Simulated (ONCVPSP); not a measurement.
# Ra: related potentials compared

Aim: generate and test one potential in full, then change a few of its settings and see what happens to hardness, ghosts and transferability.

Method: ONCVPSP 4.0.1, LDA (Perdew-Wang 92), scalar-relativistic.

### 1 Settings

The settings as typed:

* element: radium (Ra, Z = 88)
* type: optimised norm-conserving Vanderbilt (ONCV)
* frozen core: [Xe] 4f14 5d10 6s2
* valence charge: 8
* reference configuration: 6p6 6d1 7s1
* partial waves: 7s: rc 4.00 bohr, ncon 3, nbas 6, qcut 1.4 1/bohr, 2 projectors, debl 2.6 Ha; 6p: rc 3.55 bohr, ncon 4, nbas 8, qcut 4.5 1/bohr, 1 projector; 6d: rc 4.00 bohr, ncon 4, nbas 8, qcut 2.9 1/bohr, 2 projectors, debl 0.7 Ha
* local potential: polynomial inside 2.55 bohr (lpopt 3, dvloc0 0 Ha)
* core correction: not asked for

### 2 Generation of the first potential

Input file Ra.dat:

```
# ATOM AND REFERENCE CONFIGURATION
# atsym  z   nc   nv     iexc    psfile
  Ra 88.00   14    3  -001012      upf
#
#   n    l    f
    1    0    2.00
    2    0    2.00
    2    1    6.00
    3    0    2.00
    3    1    6.00
    3    2   10.00
    4    0    2.00
    4    1    6.00
    4    2   10.00
    4    3   14.00
    5    0    2.00
    5    1    6.00
    5    2   10.00
    6    0    2.00
    6    1    6.00
    6    2    1.00
    7    0    1.00
#
# PSEUDOPOTENTIAL AND OPTIMIZATION
# lmax
    2
#
#   l,   rc,      ep,       ncon, nbas, qcut
    0    4.00    0.00    3    6    1.40
    1    3.55    0.00    4    8    4.50
    2    4.00    0.00    4    8    2.90
#
# LOCAL POTENTIAL
# lloc, lpopt,  rc(5),   dvloc0
    4    3    2.55    0.00
#
# VANDERBILT-KLEINMAN-BYLANDER PROJECTORs
# l, nproj, debl
    0    2    2.60
    1    1    3.60
    2    2    0.70
#
# MODEL CORE CHARGE
# icmod, fcfact, rcfact
    0    0.00    0.00
#
# LOG DERIVATIVE ANALYSIS
# epsh1, epsh2, depsh
   -2.00    5.00    0.02
#
# OUTPUT GRID
# rlmax, drl
    6.00    0.01
#
# TEST CONFIGURATIONS
# ncnf
    4
# nvcnf
#   n    l    f
    3
    6    1    6.00
    6    2    0.00
    7    0    2.00
#
    3
    6    1    6.00
    6    2    0.00
    7    0    1.00
#
    3
    6    1    6.00
    6    2    0.00
    7    0    0.00
#
    4
    6    1    6.00
    6    2    0.00
    7    0    1.00
    7    1    1.00
#
```

Launch:

```
$ oncvpsp.x < Ra.dat > Ra.out
```

The output, Ra.out (without the consistency checks and plot data):

```text
ONCVPSP  (Optimized Norm-Conservinng Vanderbilt PSeudopotential)
scalar-relativistic version 4.0.1

#   n    l    f        energy (Ha)
    1    0    2.00    -3.8279852E+03
    2    0    2.00    -7.0352643E+02
    2    1    6.00    -5.9272906E+02
    3    0    2.00    -1.7448615E+02
    3    1    6.00    -1.4337931E+02
    3    2   10.00    -1.1456188E+02
    4    0    2.00    -4.2763282E+01
    4    1    6.00    -3.2588115E+01
    4    2   10.00    -2.1740910E+01
    4    3   14.00    -1.0008312E+01
    5    0    2.00    -8.8968816E+00
    5    1    6.00    -5.8484411E+00
    5    2   10.00    -2.5278652E+00
    6    0    2.00    -1.2756083E+00
    6    1    6.00    -5.9810612E-01
    6    2    1.00    -4.5664473E-02
    7    0    1.00    -1.2030206E-01

Reference configufation results
  iterations    22
  all-electron total energy (Ha)   -2.49614552D+04

Begin loop to  construct optimized pseudo wave functions
and semi-local pseudopoentials for all angular momenta

   Wellstate for l =  0  n = 11
     eigenvalue =   2.4797
     asymptotic potential =   2.9797
     half-point radius =  7.1405

Calculating optimized projector #   1

 for l=   0

    Fraction of norm inside rc  0.350940
    Optimizing pswf for qcut=   1.40 a_B^-1,  ecut=   0.98 Ha
    Residual kinetic energy error=  1.95D-03 Ha

    Energy error per electron        Cutoff
         Ha          eV             Ha
         0.01000     0.27211        0.55
         0.00100     0.02721        1.40
         0.00010     0.00272        5.03
         0.00001     0.00027        8.88

Calculating optimized projector #   2

 for l=   0

    Fraction of norm inside rc  0.179940
    Optimizing pswf for qcut=   1.40 a_B^-1,  ecut=   0.98 Ha
    Residual kinetic energy error=  7.04D-01 Ha

    Energy error per electron        Cutoff
         Ha          eV             Ha
         0.01000     0.27211        9.73
         0.00100     0.02721       18.70
         0.00010     0.00272       44.32
         0.00001     0.00027       98.01

Calculating optimized projector #   1

 for l=   1

    Fraction of norm inside rc  0.958789
    Optimizing pswf for qcut=   4.50 a_B^-1,  ecut=  10.14 Ha
    Residual kinetic energy error=  3.08D-09 Ha

    Energy error per electron        Cutoff
         Ha          eV             Ha
         0.01000     0.27211        2.76
         0.00100     0.02721        3.73
         0.00010     0.00272        4.64
         0.00001     0.00027        5.27

   Wellstate for l =  2  n =  8
     eigenvalue =   0.6543
     asymptotic potential =   1.1543
     half-point radius =  8.1821

Calculating optimized projector #   1

 for l=   2

    Fraction of norm inside rc  0.497002
    Optimizing pswf for qcut=   2.90 a_B^-1,  ecut=   4.20 Ha
    Residual kinetic energy error=  1.54D-05 Ha

    Energy error per electron        Cutoff
         Ha          eV             Ha
         0.01000     0.27211        1.99
         0.00100     0.02721        2.88
         0.00010     0.00272        3.68
         0.00001     0.00027        4.48

Calculating optimized projector #   2

 for l=   2

    Fraction of norm inside rc  0.211254
    Optimizing pswf for qcut=   2.90 a_B^-1,  ecut=   4.20 Ha
    Residual kinetic energy error=  1.51D-04 Ha

    Energy error per electron        Cutoff
         Ha          eV             Ha
         0.01000     0.27211        2.65
         0.00100     0.02721        3.54
         0.00010     0.00272        4.31
         0.00001     0.00027        7.56

Construct Vanderbilt / Kleinmman-Bylander projectors

B matrix Hermiticity error, ll=   0
   1   2   -5.4186E-05

  Orthonormal projector coefficients  6.0704E+00  6.3304E-01

B matrix Hermiticity error, ll=   2
   1   2   -2.1764E-05

  Orthonormal projector coefficients  1.2843E+00  2.9826E-01

Pseudoatom total energy  -14.262533

Diagnostic tests using Vanderbilt-Kleinman-Bylander pseudopotentials
  1 or more projectors used as specified by nproj input data

   l    rcore       rmatch      e in        delta e   norm test  slope test

   0   4.0044413   4.1260248  -0.1203021   0.0000104   1.0000344   1.0026215
run_diag: lschvkbbe ERROR   2   3   0  60  2.47969795E+00  2.18172815E+00
   0   4.0044413   4.1260248   2.4796979  -0.2979698   0.6470623   1.4406326

   1   3.5528946   3.6607681  -0.5981061   0.0000000   1.0000003   0.9999990

   2   4.0044413   4.1260248  -0.0456645   0.0000001   1.0000129   1.0000146
   2   4.0044413   4.1260248   0.6543355   0.0000037   1.0000836   1.0000836

 Testing for bound ghosts
   n   l    E NL Schr. Eq   E Basis Diag.   E Cutoff

   1   0       -0.120292       -0.119721      7.79

   2   1       -0.598106       -0.598106     17.80

   3   2       -0.045664       -0.044506     21.44

 Testing for highly-localized positive-energy ghosts
       l    <radius>/rc     E Basis Diag.   E Cutoff

       0        0.759295        3.297289      7.79  WARNING - GHOST(+)

       0        0.756704        7.611844      7.79  WARNING - GHOST(+)

Test configuration 0

   n   l     f        eae           eps        diff
   1   0  2.0000-3827.98515076
   2   0  2.0000 -703.52643428
   2   1  6.0000 -592.72905525
   3   0  2.0000 -174.48614553
   3   1  6.0000 -143.37930706
   3   2 10.0000 -114.56188240
   4   0  2.0000  -42.76328201
   4   1  6.0000  -32.58811524
   4   2 10.0000  -21.74091000
   4   3 14.0000  -10.00831185
   5   0  2.0000   -8.89688156
   5   1  6.0000   -5.84844109
   5   2 10.0000   -2.52786520
   6   0  2.0000   -1.27560828
   6   1  6.0000   -0.59810612   -0.59810609    2.35D-08
   6   2  1.0000   -0.04566447   -0.04566438    9.64D-08
   7   0  1.0000   -0.12030206   -0.12029162    1.04D-05

    Total energies and differences
      AE_ref= -2.49614552D+04  AE_tst= -2.49614552D+04  dif=  0.00D+00
      PS_ref= -1.42625330D+01  PS_tst= -1.42625330D+01  dif=  1.28D-13
      PSP excitation error= -1.28D-13

Test configuration 1

   n   l     f        eae           eps        diff
   1   0  2.0000-3828.00082712
   2   0  2.0000 -703.54333919
   2   1  6.0000 -592.74593243
   3   0  2.0000 -174.50292507
   3   1  6.0000 -143.39608273
   3   2 10.0000 -114.57875471
   4   0  2.0000  -42.77998125
   4   1  6.0000  -32.60481910
   4   2 10.0000  -21.75764357
   4   3 14.0000  -10.02504235
   5   0  2.0000   -8.91376684
   5   1  6.0000   -5.86538710
   5   2 10.0000   -2.54507892
   6   0  2.0000   -1.29317614
   6   1  6.0000   -0.61382300   -0.61473845   -9.15D-04
   7   0  2.0000   -0.12571718   -0.12558246    1.35D-04

    Total energies and differences
      AE_ref= -2.49614552D+04  AE_tst= -2.49615290D+04  dif= -7.38D-02
      PS_ref= -1.42625330D+01  PS_tst= -1.43364452D+01  dif= -7.39D-02
      PSP excitation error=  7.17D-05

Test configuration 2

   n   l     f        eae           eps        diff
   1   0  2.0000-3828.21458637
   2   0  2.0000 -703.75695675
   2   1  6.0000 -592.95953703
   3   0  2.0000 -174.71650862
   3   1  6.0000 -143.60966154
   3   2 10.0000 -114.79233660
   4   0  2.0000  -42.99347686
   4   1  6.0000  -32.81829652
   4   2 10.0000  -21.97110571
   4   3 14.0000  -10.23849662
   5   0  2.0000   -9.12688061
   5   1  6.0000   -6.07836360
   5   2 10.0000   -2.75775497
   6   0  2.0000   -1.50427127
   6   1  6.0000   -0.82222131   -0.82145102    7.70D-04
   7   0  1.0000   -0.29234678   -0.29196596    3.81D-04

    Total energies and differences
      AE_ref= -2.49614552D+04  AE_tst= -2.49613217D+04  dif=  1.33D-01
      PS_ref= -1.42625330D+01  PS_tst= -1.41293494D+01  dif=  1.33D-01
      PSP excitation error=  3.05D-04

Test configuration 3

psatom: WARNING lschvkbb convergence error n,l,iter=   3   2   4
ea(ii),et,emin,emax -4.941561E-02 -5.435717E-02 -5.435717E-02 -5.435717E-02
run_config: WARNING for fully non-local PS atom, stg. 1
 WARNING no output for configuration 4

Test configuration 4

   n   l     f        eae           eps        diff
   1   0  2.0000-3828.05300878
   2   0  2.0000 -703.59552580
   2   1  6.0000 -592.79808761
   3   0  2.0000 -174.55517922
   3   1  6.0000 -143.44833125
   3   2 10.0000 -114.63100448
   4   0  2.0000  -42.83222632
   4   1  6.0000  -32.65705480
   4   2 10.0000  -21.80987235
   4   3 14.0000  -10.07727026
   5   0  2.0000   -8.96582767
   5   1  6.0000   -5.91736883
   5   2 10.0000   -2.59689656
   6   0  2.0000   -1.34425211
   6   1  6.0000   -0.66306287   -0.65978423    3.28D-03
   7   0  1.0000   -0.15428843   -0.15301661    1.27D-03
   7   1  1.0000   -0.06112584   -0.06162431   -4.98D-04

    Total energies and differences
      AE_ref= -2.49614552D+04  AE_tst= -2.49614393D+04  dif=  1.59D-02
      PS_ref= -1.42625330D+01  PS_tst= -1.42482534D+01  dif=  1.43D-02
      PSP excitation error=  1.61D-03
```

It took 5.8 s on 1 thread, shared host.

Partial waves on a coarse radial grid (AE all-electron, PS pseudo):

| r (bohr) | 6p AE | 6p PS |
| --- | --- | --- |
| 0.200 | 0.0868 | 0.0247 |
| 0.400 | 0.0586 | 0.0953 |
| 0.600 | -0.3937 | 0.2016 |
| 0.800 | -0.3100 | 0.3286 |
| 1.000 | 0.0417 | 0.4595 |
| 1.200 | 0.3893 | 0.5780 |
| 1.400 | 0.6328 | 0.6711 |
| 1.600 | 0.7645 | 0.7308 |
| 1.800 | 0.8082 | 0.7547 |
| 2.000 | 0.7922 | 0.7450 |
| 2.200 | 0.7403 | 0.7077 |
| 2.400 | 0.6696 | 0.6510 |
| 2.600 | 0.5920 | 0.5830 |
| 2.800 | 0.5146 | 0.5111 |
| 3.000 | 0.4417 | 0.4407 |
| 3.200 | 0.3755 | 0.3753 |
| 3.400 | 0.3168 | 0.3168 |
| 3.600 | 0.2657 | 0.2657 |
| 3.800 | 0.2217 | 0.2217 |
| 4.000 | 0.1843 | 0.1843 |
| 4.200 | 0.1527 | 0.1527 |
| 4.400 | 0.1262 | 0.1262 |
| 4.600 | 0.1041 | 0.1041 |
| 4.800 | 0.0856 | 0.0856 |
| 5.000 | 0.0703 | 0.0703 |
| 5.200 | 0.0577 | 0.0577 |

### 3 The configuration tests of the same run

1 test gave no usable energy difference (6p6 6d0 7s0).

Excitation and ionisation energies from 6p6 6d1 7s1, with the error of the potential.

| valence configuration | charge | ΔE all-electron (eV) | error AE − PS (meV) |
| --- | --- | --- | --- |
| 6p6 6d0 7s2 | 0 | -2.009 | +2.0 |
| 6p6 6d0 7s1 | +1 | 3.632 | +8.3 |
| 6p6 6d0 7s1 7p1 | 0 | 0.432 | +44 |

(Continued in part 2 of 2.)
